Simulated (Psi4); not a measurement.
**RbI (SMILES [Rb][I]) at M06-L/def2-TZVPP (core potential)**

What is the vertical singlet–triplet gap of RbI at M06-L/def2-TZVPP (core potential)? 

The calculation is run with Psi4 1.11.

### 1 The structure to begin with

The species is RbI (2 atoms), meant as a singlet with charge 0. SMILES: `[Rb][I]`. The bond length is the measured one.

Bond lengths: Rb1–I2 3.177 Å.

### 2 A single-point energy at M06-L/def2-TZVPP (core potential)

calc.py reads:

```python
import psi4

psi4.set_memory('1600 MB')
psi4.set_num_threads(1)
psi4.core.set_output_file('run.log', False)

molecule = psi4.geometry("""
Rb     0.000000     0.000000     0.000000
I      0.000000     0.000000     3.176879
symmetry c1
no_reorient
no_com
""")

psi4.set_options({
    'puream': True,
    'e_convergence': 1e-09,
    'd_convergence': 1e-08,
    'scf_type': 'pk',
    'dft_radial_points': 99,
    'dft_spherical_points': 590,
})

E, wfn = psi4.energy("m06-l/def2-TZVPP", molecule=molecule, return_wfn=True)
psi4.oeprop(wfn, "MAYER_INDICES", "LOWDIN_CHARGES", "DIPOLE")
print('E =', round(E, 9))
```

Run with:

```bash
$ python calc.py
```

run.log:

```text
[...]
    !!!  WARNING: ECP capability is in beta. Please check occupations closely.  !!!
[...]
  Running in c1 symmetry.
[...]
  Nuclear repulsion =   37.478566983744109
[...]
  Multiplicity = 1
[...]
  Nalpha       = 17
  Nbeta        = 17
[...]
    Number of basis functions: 90
[...]
   @RKS iter   1:  -321.69598562231886   -2.45794e+00   1.01713e-02 ADIIS/DIIS
[...]
   @RKS iter  13:  -322.05547036564479   -6.25278e-12   1.38598e-09 DIIS
[...]
    Orbital Energies [Eh]
    ---------------------
    Doubly Occupied:
       1A     -6.648364     2A     -4.677659     3A     -4.677609
       4A     -4.677609     5A     -1.752115     6A     -1.751932
       7A     -1.751932     8A     -1.751807     9A     -1.751806
      10A     -1.237237    11A     -0.625045    12A     -0.625045
      13A     -0.623478    14A     -0.530465    15A     -0.167083
      16A     -0.157550    17A     -0.157550
[...]
  @RKS Final Energy:  -322.05547036564479
   => Energetics <=
    Nuclear Repulsion Energy =             37.4785669837441091
    One-Electron Energy =                -634.9782467619513682
    Two-Electron Energy =                 301.6615671670236907
    DFT Exchange-Correlation Energy =     -26.2173577544612471
    Empirical Dispersion Energy =           0.0000000000000000
    VV10 Nonlocal Energy =                  0.0000000000000000
    Total Energy =                       -322.0554703656447941
[...]
 Multipole Moments:
 ------------------------------------------------------------------------------------
     Multipole            Electronic (a.u.)      Nuclear  (a.u.)        Total (a.u.)
 ------------------------------------------------------------------------------------
 L = 1.  Multiply by 2.5417464519 to convert [e a0] to [Debye]
 Dipole X            :         -0.0000001            0.0000000           -0.0000001
 Dipole Y            :         -0.0000000            0.0000000           -0.0000000
 Dipole Z            :       -154.7373103          150.0857811           -4.6515292
 Magnitude           :                                                    4.6515292
[...]
```

On the terminal:

```text
E = -322.055470366
```

Wall time 7.2 s (1 thread of Intel Xeon 6975P-C (Granite Rapids), shared host); peak memory 0.88 GiB.

### 3 The triplet at the same level

calc.inp reads:

```
memory 1600 MB

molecule {
  0 3
  Rb
  I 1 r2

  r2 = 3.176879
  units angstrom
  symmetry c1
  no_reorient
  no_com
}

set basis def2-TZVPP
set reference uks
set puream true
set e_convergence 1e-09
set d_convergence 1e-08
set scf_type pk
set dft_radial_points 99
set dft_spherical_points 590
set maxiter 100

result, w = energy("m06-l", return_wfn=True)
print_variables()
```

Run with:

```bash
$ psi4 calc.inp calc.out -n 1
```

calc.out:

```text
[...]
    !!!  WARNING: ECP capability is in beta. Please check occupations closely.  !!!
[...]
  Running in c1 symmetry.
[...]
  Nuclear repulsion =   37.478566983744109
[...]
  Multiplicity = 3
[...]
  Nalpha       = 18
  Nbeta        = 16
[...]
    Number of basis functions: 90
[...]
   @UKS iter   1:  -321.70424290843835   -2.46622e+00   8.27227e-03 DIIS/ADIIS
[...]
   @UKS iter  37:  -321.90163248816475    1.70530e-12   4.53134e-09 DIIS
[...]
   @S^2 Observed:                2.005177298E+00
[...]
    Orbital Energies [Eh]
    ---------------------
    Alpha Occupied:
       1A     -6.809213     2A     -4.851151     3A     -4.832289
       4A     -4.832058     5A     -1.923671     6A     -1.918543
       7A     -1.918522     8A     -1.902824     9A     -1.902722
      10A     -1.210400    11A     -0.697133    12A     -0.597294
      13A     -0.596090    14A     -0.595614    15A     -0.329134
      16A     -0.291073    17A     -0.286704    18A     -0.072785
    Alpha Virtual:
      19A     -0.022938    20A     -0.019442    21A     -0.010140
      22A      0.003830    23A      0.003834    24A      0.009261
      25A      0.009540    26A      0.012631    27A      0.023914
[...]
  @UKS Final Energy:  -321.90163248816475
   => Energetics <=
    Nuclear Repulsion Energy =             37.4785669837441091
    One-Electron Energy =                -631.2802219412999420
    Two-Electron Energy =                 297.9837195572995938
    DFT Exchange-Correlation Energy =     -26.0836970879085612
    Empirical Dispersion Energy =           0.0000000000000000
    VV10 Nonlocal Energy =                  0.0000000000000000
    Total Energy =                       -321.9016324881647506
[...]
 Multipole Moments:
 ------------------------------------------------------------------------------------
     Multipole            Electronic (a.u.)      Nuclear  (a.u.)        Total (a.u.)
 ------------------------------------------------------------------------------------
 L = 1.  Multiply by 2.5417464519 to convert [e a0] to [Debye]
 Dipole X            :         -0.0000000            0.0000000           -0.0000000
 Dipole Y            :          0.0000012            0.0000000            0.0000012
 Dipole Z            :        -26.7349800           27.7943336            1.0593536
 Magnitude           :                                                    1.0593536
[...]
```

Run time: 22 s. Hardware: 1 thread of Intel Xeon 6975P-C (Granite Rapids), shared host; peak memory 0.88 GiB.

### 4 What came out

At M06-L/def2-TZVPP (core potential):

```
                                        quantity          value
                           singlet: total energy  -322.05547 Eh
                          singlet: dipole moment        11.82 D
                            singlet: HOMO energy       -4.29 eV
                            singlet: LUMO energy       -1.52 eV
                          singlet: HOMO–LUMO gap        2.77 eV
                           triplet: total energy  -321.90163 Eh
                          triplet: dipole moment         2.69 D
     triplet: HOMO energy (highest over α and β)       -1.98 eV
                                   triplet: ⟨S²⟩          2.005
vertical energy of the triplet above the singlet       4.186 eV
```

At this shape the triplet lies 4.19 eV (97 kcal/mol) above the singlet.
